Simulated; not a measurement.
# Zn5CdTe6: a closer look at a trial structure, part 2 of 3

The task, for Zn5CdTe6: compute bands, density of states and charges, tighten the relaxation and compute its phonons.

DFT PBE, scalar-relativistic, plane waves, PAW.

### Step 3. Tight relaxation for the response runs, on the response runs' mesh and smearing

input.yaml

```yaml
crystal:
  lattice:
    - [4.4148632, 0.0, 0.0]
    - [0.0, 4.4148632, 0.0]
    - [0.0, 0.0, 18.809343]
  atoms:
    - { symbol: Zn, position: [0.5, 0.5, 0.175264] }
    - { symbol: Zn, position: [0.0, 0.0, 0.337637] }
    - { symbol: Zn, position: [0.5, 0.5, 0.5] }
    - { symbol: Zn, position: [0.0, 0.0, 0.662363] }
    - { symbol: Zn, position: [0.5, 0.5, 0.824736] }
    - { symbol: Cd, position: [0.0, 0.0, 0.0] }
    - { symbol: Te, position: [0.5, 0.0, 0.25648] }
    - { symbol: Te, position: [0.0, 0.5, 0.418818] }
    - { symbol: Te, position: [0.5, 0.0, 0.581182] }
    - { symbol: Te, position: [0.0, 0.5, 0.74352] }
    - { symbol: Te, position: [0.5, 0.0, 0.905391] }
    - { symbol: Te, position: [0.0, 0.5, 0.094609] }
basis:
  ecutwfc: 420
kpoints:
  mp_grid: { grid: [6, 6, 2] }
hamiltonian:
  xc: pbe
scf:
  occupations: { method: fixed }
output:
  forces: true
  stress: true
  eigenvalues: true
relax:
  adjacent_minimum: "off"
  f_tol: 0.001
  max_steps: 60
  cell: { stress_tol: 0.01 }
```

On the command line:

```console
$ dft run input.yaml --threads 4 --pin off --max-ram 8192MiB --backend cpu --events-out ev --progress --plain --runs-dir out
```

The program printed:

```text
Warning: RAYON_NUM_THREADS=4 ignored (pool sized by the plan → 4); use --threads N
[... 10 set-up lines as earlier in the session ...]
Crystal: 12 atoms, lattice volume = 366.613 Å³
Basis set: ecut = 420 eV, 7239 PW (Γ), exchange–correlation on 60×60×256 points (8 copies of the dense FFT grid, shifted against one another)
Bands: 106, of which v1, the nominal top of the filled ones, is band 88 counted from 1 (87 counted from 0)
[... 2 set-up lines as earlier in the session ...]
k-points: 20 of 72
[... 10 set-up lines as earlier in the session ...]
SCF iter   1: F=—  HF=-66734.882064 eV  |F-HF|=—  |Δ(HF+E_count)|=         —  Δρ=1.13e-3  dr2=1.02e-2  ethr=1.77e-3  ⟨swp⟩=5.1  Hψ=6758  notcnv=0  defer=304
preconditioner: auto → Resta (q_TF=auto, 2.414 Å⁻¹)  ε∞=4.9  [insulator: Δε(μ)=0.923 eV  Ē_g=10.180 eV  n_scr=86 (ndim 8)  ℏωp=20.2 eV  f_vac=0.133  ε∞_Penn≈4.9]
SCF iter   2: F=—  HF=-66734.881619 eV  |F-HF|=—  |Δ(HF+E_count)|=   4.45e-4  Δρ=6.68e-4  dr2=3.12e-3  ethr=5.82e-6  ⟨swp⟩=2.8  Hψ=3880  notcnv=0  defer=320
SCF iter   3: F=—  HF=-66734.881826 eV  |F-HF|=—  |Δ(HF+E_count)|=   2.07e-4  Δρ=5.04e-4  dr2=5.61e-4  ethr=1.77e-6  ⟨swp⟩=2.0  Hψ=3003  notcnv=0  defer=320
SCF iter   4: F=—  HF=-66734.881582 eV  |F-HF|=—  |Δ(HF+E_count)|=   2.44e-4  Δρ=1.25e-4  dr2=1.09e-4  ethr=3.19e-7  ⟨swp⟩=2.0  Hψ=2757  notcnv=0  defer=308
SCF iter   5: F=—  HF=-66734.881620 eV  |F-HF|=—  |Δ(HF+E_count)|=   3.78e-5  Δρ=6.92e-5  dr2=3.31e-5  ethr=6.18e-8  ⟨swp⟩=2.4  Hψ=3211  notcnv=0  defer=238
SCF iter   6: F=—  HF=-66734.881406 eV  |F-HF|=—  |Δ(HF+E_count)|=   2.15e-4  Δρ=2.78e-5  dr2=2.74e-6  ethr=1.88e-8  ⟨swp⟩=2.0  Hψ=2964  notcnv=0  defer=236
SCF iter   7: F=—  HF=-66734.881410 eV  |F-HF|=—  |Δ(HF+E_count)|=   4.12e-6  Δρ=1.36e-5  dr2=4.79e-7  ethr=1.56e-9  ⟨swp⟩=2.0  Hψ=3644  notcnv=0  defer=236
SCF iter   8: F=—  HF=-66734.881410 eV  |F-HF|=—  |Δ(HF+E_count)|=   4.02e-7  Δρ=8.09e-6  dr2=1.65e-7  ethr=5.68e-11  ⟨swp⟩=14.9  Hψ=13227  notcnv=0
SCF iter   9: F=-66734.881410 eV  HF=-66734.881410 eV  |F-HF|=2.46e-8  |Δ(HF+E_count)|=   6.18e-8  Δρ=2.34e-6  dr2=2.13e-8  ethr=5.68e-11  ⟨swp⟩=5.0  Hψ=7273  notcnv=0
SCF 1 converged in 9 iterations: F = -66734.881410 eV  dr2 = 2.13e-8
relax step   1: F+E_penalty+E_count = -66734.88141015 eV  Δ(F+E_penalty+E_count) = +0.000e0 eV  max|allowed force component| = 4.315e-3 eV/Å  Δτ_max = 0.0000 Å  P = +0.006 GPa  Ω = 366.613 Å³  (9 SCF iters, dr2 threshold 1.00e-7 eV, accepted)
Crystal: 12 atoms, lattice volume = 366.681 Å³
Initial density: handed on by an earlier stage of this run
Initial wavefunctions: those handed on with the density
iter 1 solved again at ethr=8.37e-9 eV; its pass at ethr=3.10e-3 eV (dr2=1.47e-5 eV) is discarded
SCF iter   1: F=—  HF=-66734.881558 eV  |F-HF|=—  |Δ(HF+E_count)|=         —  Δρ=8.26e-5  dr2=1.47e-5  ethr=8.37e-9  ⟨swp⟩=3.5  Hψ=8245  notcnv=0  defer=277
preconditioner: auto → Resta (q_TF=auto, 2.414 Å⁻¹)  ε∞=4.9  [insulator: Δε(μ)=0.933 eV  Ē_g=10.152 eV  n_scr=86 (ndim 8)  ℏωp=20.2 eV  f_vac=0.130  ε∞_Penn≈4.9]
SCF iter   2: F=—  HF=-66734.881389 eV  |F-HF|=—  |Δ(HF+E_count)|=   1.69e-4  Δρ=4.27e-5  dr2=3.78e-6  ethr=8.33e-9  ⟨swp⟩=2.2  Hψ=2599  notcnv=0  defer=278
SCF iter   3: F=—  HF=-66734.881389 eV  |F-HF|=—  |Δ(HF+E_count)|=   2.13e-7  Δρ=1.41e-5  dr2=5.75e-7  ethr=2.15e-9  ⟨swp⟩=2.0  Hψ=2755  notcnv=0  defer=278
SCF iter   4: F=—  HF=-66734.881389 eV  |F-HF|=—  |Δ(HF+E_count)|=   1.13e-7  Δρ=6.75e-6  dr2=1.57e-7  ethr=3.26e-10  ⟨swp⟩=2.0  Hψ=2746  notcnv=0  defer=278
SCF iter   5: F=—  HF=-66734.881389 eV  |F-HF|=—  |Δ(HF+E_count)|=   3.23e-8  Δρ=1.88e-6  dr2=2.28e-8  ethr=8.89e-11  ⟨swp⟩=2.0  Hψ=2729  notcnv=0  defer=278
SCF iter   6: F=—  HF=-66734.881389 eV  |F-HF|=—  |Δ(HF+E_count)|=   9.28e-9  Δρ=6.24e-7  dr2=2.62e-9  ethr=1.29e-11  ⟨swp⟩=2.0  Hψ=2960  notcnv=0  defer=278
SCF iter   7: F=-66734.881389 eV  HF=-66734.881389 eV  |F-HF|=1.75e-10  |Δ(HF+E_count)|=   3.13e-9  Δρ=3.45e-7  dr2=4.83e-10  ethr=1.00e-12  ⟨swp⟩=9.3  Hψ=10163  notcnv=0
SCF 2 converged in 7 iterations: F = -66734.881389 eV  dr2 = 4.83e-10
relax step   2: F+E_penalty+E_count = -66734.88138900 eV  Δ(F+E_penalty+E_count) = +2.114e-5 eV  max|allowed force component| = 6.024e-3 eV/Å  Δτ_max = 0.0023 Å  P = -0.001 GPa  Ω = 366.681 Å³  energy of the carried Pulay correction = -1.883e-5 eV  (7 SCF iters, dr2 threshold 1.16e-9 eV, rejected (line search))
Crystal: 12 atoms, lattice volume = 366.662 Å³
iter 1 solved again at ethr=2.25e-9 eV; its pass at ethr=3.10e-3 eV (dr2=3.96e-6 eV) is discarded
SCF iter   1: F=—  HF=-66734.881572 eV  |F-HF|=—  |Δ(HF+E_count)|=         —  Δρ=4.37e-5  dr2=4.06e-6  ethr=2.25e-9  ⟨swp⟩=3.0  Hψ=7148  notcnv=0  defer=237
preconditioner: auto → Resta (q_TF=auto, 2.414 Å⁻¹)  ε∞=4.9  [insulator: Δε(μ)=0.934 eV  Ē_g=10.152 eV  n_scr=86 (ndim 8)  ℏωp=20.2 eV  f_vac=0.130  ε∞_Penn≈4.9]
SCF iter   2: F=—  HF=-66734.881406 eV  |F-HF|=—  |Δ(HF+E_count)|=   1.66e-4  Δρ=2.26e-5  dr2=1.05e-6  ethr=2.25e-9  ⟨swp⟩=2.2  Hψ=2609  notcnv=0  defer=237
SCF iter   3: F=—  HF=-66734.881406 eV  |F-HF|=—  |Δ(HF+E_count)|=   6.34e-8  Δρ=7.08e-6  dr2=1.46e-7  ethr=5.95e-10  ⟨swp⟩=2.0  Hψ=2744  notcnv=0  defer=238
SCF iter   4: F=—  HF=-66734.881406 eV  |F-HF|=—  |Δ(HF+E_count)|=   2.44e-8  Δρ=3.58e-6  dr2=4.14e-8  ethr=8.29e-11  ⟨swp⟩=2.0  Hψ=2745  notcnv=0  defer=237
SCF iter   5: F=—  HF=-66734.881406 eV  |F-HF|=—  |Δ(HF+E_count)|=   1.05e-8  Δρ=9.81e-7  dr2=5.87e-9  ethr=2.35e-11  ⟨swp⟩=2.0  Hψ=2722  notcnv=0  defer=237
SCF iter   6: F=—  HF=-66734.881406 eV  |F-HF|=—  |Δ(HF+E_count)|=   2.07e-9  Δρ=3.37e-7  dr2=7.26e-10  ethr=3.33e-12  ⟨swp⟩=2.0  Hψ=2957  notcnv=0  defer=237
SCF iter   7: F=—  HF=-66734.881406 eV  |F-HF|=—  |Δ(HF+E_count)|=  7.86e-10  Δρ=1.43e-7  dr2=9.99e-11  ethr=1.00e-12  ⟨swp⟩=2.0  Hψ=2796  notcnv=0  defer=237
SCF iter   8: F=—  HF=-66734.881406 eV  |F-HF|=—  |Δ(HF+E_count)|=  7.28e-11  Δρ=1.09e-7  dr2=3.02e-11  ethr=1.00e-12  ⟨swp⟩=2.0  Hψ=2131  notcnv=0  defer=237
SCF iter   9: F=—  HF=-66734.881406 eV  |F-HF|=—  |Δ(HF+E_count)|=  1.46e-11  Δρ=3.93e-8  dr2=5.56e-12  ethr=1.00e-12  ⟨swp⟩=1.0  Hψ=1884  notcnv=0  defer=237
SCF iter  10: F=-66734.881406 eV  HF=-66734.881406 eV  |F-HF|=1.46e-11  |Δ(HF+E_count)|=  1.46e-11  Δρ=1.27e-8  dr2=1.12e-12  ethr=1.00e-12  ⟨swp⟩=9.5  Hψ=10929  notcnv=0
SCF 3 converged in 10 iterations: F = -66734.881406 eV  dr2 = 1.12e-12
relax step   3: F+E_penalty+E_count = -66734.88140568 eV  Δ(F+E_penalty+E_count) = +4.469e-6 eV  max|allowed force component| = 8.452e-5 eV/Å  Δτ_max = 0.0011 Å  P = +0.000 GPa  Ω = 366.662 Å³  energy of the carried Pulay correction = -1.356e-5 eV  (10 SCF iters, accepted)
Initial wavefunctions: pseudopotential atomic-orbital guess (no wavefunctions were taken with the density)
iter 1 solved again at ethr=1.14e-7 eV; its pass at ethr=3.10e-3 eV (dr2=2.01e-4 eV) is discarded
SCF iter   1: F=—  HF=-66734.881675 eV  |F-HF|=—  |Δ(HF+E_count)|=         —  Δρ=7.12e-7  dr2=9.51e-10  ethr=1.14e-7  ⟨swp⟩=4.0  Hψ=12764  notcnv=0  defer=320
eigensolver tolerance schedule: the retry pair's looser diagonalisation over-reported the residual by 211500.41 of it (diagonalisation noise at an unbounded share of the residual, at the tolerance the schedule requests for it); recorded, not acted on — ethr = c·dr2/N_el stays at c = 1.0e-1
preconditioner: auto → Resta (q_TF=auto, 2.414 Å⁻¹)  ε∞=4.9  [insulator: Δε(μ)=0.934 eV  Ē_g=10.174 eV  n_scr=86 (ndim 8)  ℏωp=20.2 eV  f_vac=0.130  ε∞_Penn≈4.9]
SCF iter   2: F=—  HF=-66734.881411 eV  |F-HF|=—  |Δ(HF+E_count)|=   2.64e-4  Δρ=6.41e-7  dr2=8.86e-10  ethr=1.00e-12  ⟨swp⟩=4.0  Hψ=5870  notcnv=0  defer=304
SCF iter   3: F=—  HF=-66734.881411 eV  |F-HF|=—  |Δ(HF+E_count)|=  5.53e-10  Δρ=2.70e-7  dr2=1.60e-10  ethr=1.00e-12  ⟨swp⟩=2.0  Hψ=2384  notcnv=0  defer=304
SCF iter   4: F=—  HF=-66734.881411 eV  |F-HF|=—  |Δ(HF+E_count)|=  2.91e-11  Δρ=1.69e-7  dr2=5.55e-11  ethr=1.00e-12  ⟨swp⟩=1.0  Hψ=1884  notcnv=0  defer=304
SCF iter   5: F=—  HF=-66734.881411 eV  |F-HF|=—  |Δ(HF+E_count)|=  1.46e-11  Δρ=6.05e-8  dr2=7.79e-12  ethr=1.00e-12  ⟨swp⟩=1.0  Hψ=1884  notcnv=0  defer=304
SCF iter   6: F=-66734.881411 eV  HF=-66734.881411 eV  |F-HF|=0.00e0  |Δ(HF+E_count)|=    0.00e0  Δρ=3.86e-8  dr2=2.74e-12  ethr=1.00e-12  ⟨swp⟩=15.2  Hψ=14080  notcnv=0
SCF 4 converged in 6 iterations: F = -66734.881411 eV  dr2 = 2.74e-12
relax step   4: F+E_penalty+E_count = -66734.88141070 eV  Δ(F+E_penalty+E_count) = -5.024e-6 eV  max|allowed force component| = 8.422e-5 eV/Å  Δτ_max = 0.0000 Å  P = +0.000 GPa  Ω = 366.662 Å³  stress off target by 5.76e-4 GPa  SCF on the basis re-selected at this cell (its energy is not comparable with the rows above)  (6 SCF iters)
basis re-selected at this cell: Δ(F+E_penalty+E_count) = -5.024e-6 eV, ΔP = +0.000 GPa vs the last step (what re-selecting the basis moved, of the pressure what is left beyond the Pulay correction that the steps carried, after the strain that the cell walked since its last selection, with what the two solves' SCF thresholds leave and, on support functions, any second-order correction that the steps lacked; it is no measure of the basis error at this ecutwfc). This SCF's stress stands 5.76e-4 GPa from its target on what of the cell is left free (relax.cell.stress_tol is 1.00e-2 GPa) and its largest allowed force component is 8.42e-5 eV/Å (relax.f_tol is 1.00e-3 eV/Å): within both
SCF converged after 6 iterations
Free energy (F): -66734.881411 eV
Harris-Foulkes:  -66734.881411 eV  (|F-HF|=0.00e0)
Internal energy: -66734.881411 eV  (E = F + TS)
E sigma→0 (E₀):  -66734.881411 eV
Fermi energy:    6.561636 eV
--- Per-component energies (eV) ---
  E_band       = -2219.632444
  E_kinetic    = 2239.152355
  E_local      = -22503.262641  (includes V_loc(G=0)·N_el)
  E_nonlocal   = 1242.109601
  E_hartree    = 11356.681843
  E_xc         = -1604.599245
  E_vxc        = -1101.096289  (∫ρ·V_xc dr)
  E_paw        = -41199.698573  (= ΣΔE_a)
  E_vpaw       = -4809.896173  (= ΣTr[D̂ρ^β])
  E_aug_tail   = -0.002936  (compensation charges beyond the density's cutoff)
  E_ewald      = -16265.261815
  E_smearing   = -0.000000  (= −TS)
  E_closure    = 0.000000  (closes the sum)
  Σ components = -66734.881411   (vs F -66734.881411, Δ=0.00e0)
--- Forces (eV/Å), atoms counted from 1 ---
  atom   1  Zn     0.00000000     0.00000000    -0.00004814
  atom   2  Zn     0.00000000     0.00000000    -0.00001636
  atom   3  Zn     0.00000000     0.00000000    -0.00000000
  atom   4  Zn     0.00000000     0.00000000     0.00001636
  atom   5  Zn     0.00000000     0.00000000     0.00004814
  atom   6  Cd     0.00000000     0.00000000    -0.00000000
  atom   7  Te    -0.00000000     0.00000000     0.00003038
  atom   8  Te    -0.00000000     0.00000000    -0.00001046
  atom   9  Te    -0.00000000     0.00000000     0.00001046
  atom  10  Te    -0.00000000     0.00000000    -0.00003038
  atom  11  Te    -0.00000000     0.00000000    -0.00008422
  atom  12  Te    -0.00000000     0.00000000     0.00008422
  max |Σ_I F_I| component: 6.55e-16 eV/Å
--- Stress (GPa, compression-positive) ---
        0.000576       0.000000       0.000000
        0.000000       0.000576       0.000000
        0.000000       0.000000       0.000213
  P = ⅓ Tr σ = 0.0005 GPa (0.005 kbar)
--- Band table (eV; the first three rows and the last of 20) ---
  k-point 0: bands = ["-95.5637", "-56.6326", "-56.6326", "-56.6122", "-29.5740", "-29.5738", "-29.5736", "-29.5734", "-29.5708", "-29.5708", "-29.5702", "-29.5702", "-29.5697", "-29.5697", "-29.5694", "-29.5694", "-29.5657", "-29.5654", "-29.5652", "-29.5650", "-29.5632", "-29.5630", "-29.5626", "-29.5626", "-29.5170", "-29.5170", "-29.5124", "-29.5124", "-29.5066", "-29.5066", "-29.4974", "-29.4972", "-29.4932", "-29.4931", "-4.9082", "-4.7273", "-4.6032", "-4.2314", "-4.1242", "-3.8976", "-1.6178", "-1.6178", "-1.5042", "-1.4965", "-1.4415", "-0.1863", "-0.1863", "-0.1854", "-0.1763", "-0.1664", "-0.1664", "-0.1458", "-0.1333", "-0.1333", "-0.1287", "-0.1000", "-0.1000", "-0.0719", "-0.0709", "-0.0709", "-0.0230", "0.0125", "0.0150", "0.0154", "0.0180", "0.0232", "0.0303", "0.0355", "0.0438", "0.1753", "1.8688", "2.7742", "2.8024", "4.5325", "4.5325", "4.6465", "4.6820", "4.8602", "4.8602", "5.0432", "5.0432", "5.8286", "5.8286", "5.9738", "5.9738", "6.5136", "6.5616", "6.5616", "7.4952", "8.7807", "8.8852", "9.0245", "9.0327", "9.2103", "9.3716", "9.7890", "9.8288", "10.2372", "10.2816", "11.0406", "11.0406", "11.0489", "12.0599", "12.0599", "12.1563", "12.1563"]
  k-point 1: bands = ["-95.5637", "-56.6326", "-56.6326", "-56.6122", "-29.5740", "-29.5738", "-29.5736", "-29.5734", "-29.5708", "-29.5708", "-29.5702", "-29.5702", "-29.5697", "-29.5697", "-29.5694", "-29.5694", "-29.5657", "-29.5654", "-29.5652", "-29.5650", "-29.5632", "-29.5630", "-29.5626", "-29.5626", "-29.5170", "-29.5170", "-29.5124", "-29.5124", "-29.5066", "-29.5066", "-29.4974", "-29.4972", "-29.4932", "-29.4931", "-4.8909", "-4.7897", "-4.4902", "-4.3677", "-4.0176", "-3.9358", "-1.6178", "-1.6178", "-1.5042", "-1.4965", "-1.4415", "-0.1868", "-0.1868", "-0.1863", "-0.1720", "-0.1647", "-0.1647", "-0.1530", "-0.1356", "-0.1356", "-0.1268", "-0.0982", "-0.0982", "-0.0728", "-0.0715", "-0.0715", "-0.0237", "0.0115", "0.0125", "0.0153", "0.0180", "0.0232", "0.0303", "0.0355", "0.0751", "0.1457", "2.1178", "2.1466", "3.6490", "3.6769", "4.5711", "4.5711", "4.7223", "4.7223", "5.3015", "5.3015", "5.4793", "5.4793", "5.6993", "5.7609", "6.3102", "6.3102", "6.4130", "6.4130", "8.2576", "8.2874", "8.7681", "8.8737", "9.1277", "9.2147", "9.4589", "9.5424", "10.0949", "10.1260", "10.7109", "10.7748", "11.3052", "11.3052", "11.3800", "11.3800", "13.0672", "13.0672"]
  k-point 2: bands = ["-95.5637", "-56.6326", "-56.6326", "-56.6122", "-29.5737", "-29.5735", "-29.5734", "-29.5732", "-29.5708", "-29.5707", "-29.5703", "-29.5702", "-29.5698", "-29.5697", "-29.5695", "-29.5694", "-29.5657", "-29.5655", "-29.5652", "-29.5651", "-29.5631", "-29.5629", "-29.5625", "-29.5625", "-29.5171", "-29.5170", "-29.5124", "-29.5122", "-29.5067", "-29.5066", "-29.4972", "-29.4970", "-29.4933", "-29.4932", "-4.7978", "-4.6334", "-4.5211", "-4.1935", "-4.0962", "-3.9023", "-1.6152", "-1.6078", "-1.4801", "-1.4632", "-1.4506", "-0.1792", "-0.1754", "-0.1712", "-0.1624", "-0.1616", "-0.1492", "-0.1383", "-0.1349", "-0.1291", "-0.1172", "-0.1059", "-0.0801", "-0.0751", "-0.0552", "-0.0441", "-0.0125", "0.0120", "0.0136", "0.0150", "0.0205", "0.0242", "0.0271", "0.0302", "0.0688", "0.2025", "1.9244", "2.5359", "2.5848", "3.8616", "3.8927", "4.0802", "4.6067", "4.6851", "4.7327", "4.9842", "5.1608", "5.1861", "5.8521", "5.9240", "5.9946", "6.0086", "6.1663", "6.4848", "8.5228", "8.9033", "8.9528", "9.0782", "9.2669", "9.5484", "10.1295", "10.4308", "10.5584", "10.8980", "10.9622", "11.0406", "11.1946", "11.6196", "11.9247", "12.0143", "12.0187", "12.2141"]
  k-point 19: bands = ["-95.5637", "-56.6327", "-56.6327", "-56.6122", "-29.5720", "-29.5720", "-29.5719", "-29.5719", "-29.5714", "-29.5713", "-29.5706", "-29.5706", "-29.5701", "-29.5697", "-29.5695", "-29.5693", "-29.5658", "-29.5658", "-29.5657", "-29.5657", "-29.5624", "-29.5624", "-29.5620", "-29.5620", "-29.5174", "-29.5171", "-29.5116", "-29.5116", "-29.5071", "-29.5066", "-29.4959", "-29.4959", "-29.4936", "-29.4936", "-3.9566", "-3.9566", "-3.8954", "-3.8954", "-3.8920", "-3.8920", "-1.5357", "-1.5063", "-1.4697", "-1.2950", "-1.2950", "-0.1169", "-0.1154", "-0.1149", "-0.0983", "-0.0951", "-0.0737", "-0.0737", "-0.0675", "-0.0614", "-0.0614", "-0.0582", "-0.0454", "-0.0298", "-0.0156", "0.0022", "0.0167", "0.0169", "0.0297", "0.0304", "0.1131", "0.1131", "0.2137", "0.2137", "0.2483", "0.2483", "1.7720", "1.7827", "1.8035", "1.8547", "1.8802", "2.5610", "3.9609", "4.0064", "4.1951", "4.1951", "4.3477", "4.4278", "4.4479", "4.4479", "4.4509", "4.4675", "4.5153", "4.5153", "9.1075", "9.2649", "9.3036", "9.4207", "9.4207", "9.4287", "9.4644", "9.4644", "10.8515", "10.8804", "11.3921", "11.3921", "12.1938", "12.1938", "12.7505", "12.7651", "14.9296", "14.9614"]
--- Relaxed structure (3 steps of the walk, 2 accepted, 1 SCFs on fresh bases) ---
  F+E_penalty+E_count = -66734.88141070 eV   max|allowed force component| = 8.422e-5 eV/Å   (the final SCF, on the basis selected at the relaxed cell)
  cell:  # Å, volume = 366.6622 Å³
    - [4.415207200101966, 0.0, 4.752057480943272e-34]
    - [0.0, 4.415207200101966, 0.0]
    - [2.024594535902674e-33, 0.0, 18.808926221533948]
  atoms:
    - { symbol: Zn, position: [0.49999999999999994, 0.49999999999999994, 0.175207686533329] }
    - { symbol: Zn, position: [3.853433369219817e-34, 0.0, 0.33764544334277635] }
    - { symbol: Zn, position: [0.49999999999999994, 0.49999999999999994, 0.5] }
    - { symbol: Zn, position: [3.853433369219817e-34, 0.0, 0.6623545566572236] }
    - { symbol: Zn, position: [0.49999999999999994, 0.49999999999999994, 0.824792313466671] }
    - { symbol: Cd, position: [-1.3596076227247278e-33, 0.0, 9.606947041208055e-22] }
    - { symbol: Te, position: [0.49999999999999994, 0.0, 0.25646810094235767] }
    - { symbol: Te, position: [3.853433369219817e-34, 0.49999999999999994, 0.4188293185620942] }
    - { symbol: Te, position: [0.49999999999999994, 0.0, 0.5811706814379057] }
    - { symbol: Te, position: [3.853433369219817e-34, 0.49999999999999994, 0.7435318990576423] }
    - { symbol: Te, position: [0.49999999999999994, 0.0, 0.9054454883687606] }
    - { symbol: Te, position: [-1.0978649787777215e-33, 0.49999999999999994, 0.09455451163123928] }
```

Run time: 45 s. Hardware: 4 threads of Intel Xeon 6975P-C (Granite Rapids), shared host; peak memory 1.5 GiB.

The steps of the relaxation:

| step | energy from step 1 (eV/cell) | largest force component (eV/Å) | pressure (GPa) | volume (Å³) |
| --- | --- | --- | --- | --- |
| 1 | 0.0000 | 0.0043 | 0.01 | 366.61 |
| 2 | 0.0000 | 0.0060 | 0.00 | 366.68 |
| 3 | 0.0000 | 0.0001 | 0.00 | 366.66 |
| 4 | 0.0000 | 0.0001 | 0.00 | 366.66 |

Step 1 is the start. Step 4 repeats the geometry before it on a plane-wave basis chosen anew for that cell, so its energy need not be comparable with the rows above. Step 2 was tried and not accepted.

|  | before | after | change |
| --- | --- | --- | --- |
| a (Å) | 4.415 | 4.415 | 0.0 % |
| b (Å) | 4.415 | 4.415 | 0.0 % |
| c (Å) | 18.809 | 18.809 | 0.0 % |
| volume (Å³/atom) | 30.55 | 30.56 | 0.0 % |
| shortest distance (Å) | 2.678 | 2.679 | 0.0 % |
| space group (0.01 Å) | P-4m2 | P-4m2 | same |

Forces and stress were held to the start's 8 operations: a distortion of lower symmetry was not tested.

(Part 2 of 3 ends here.)
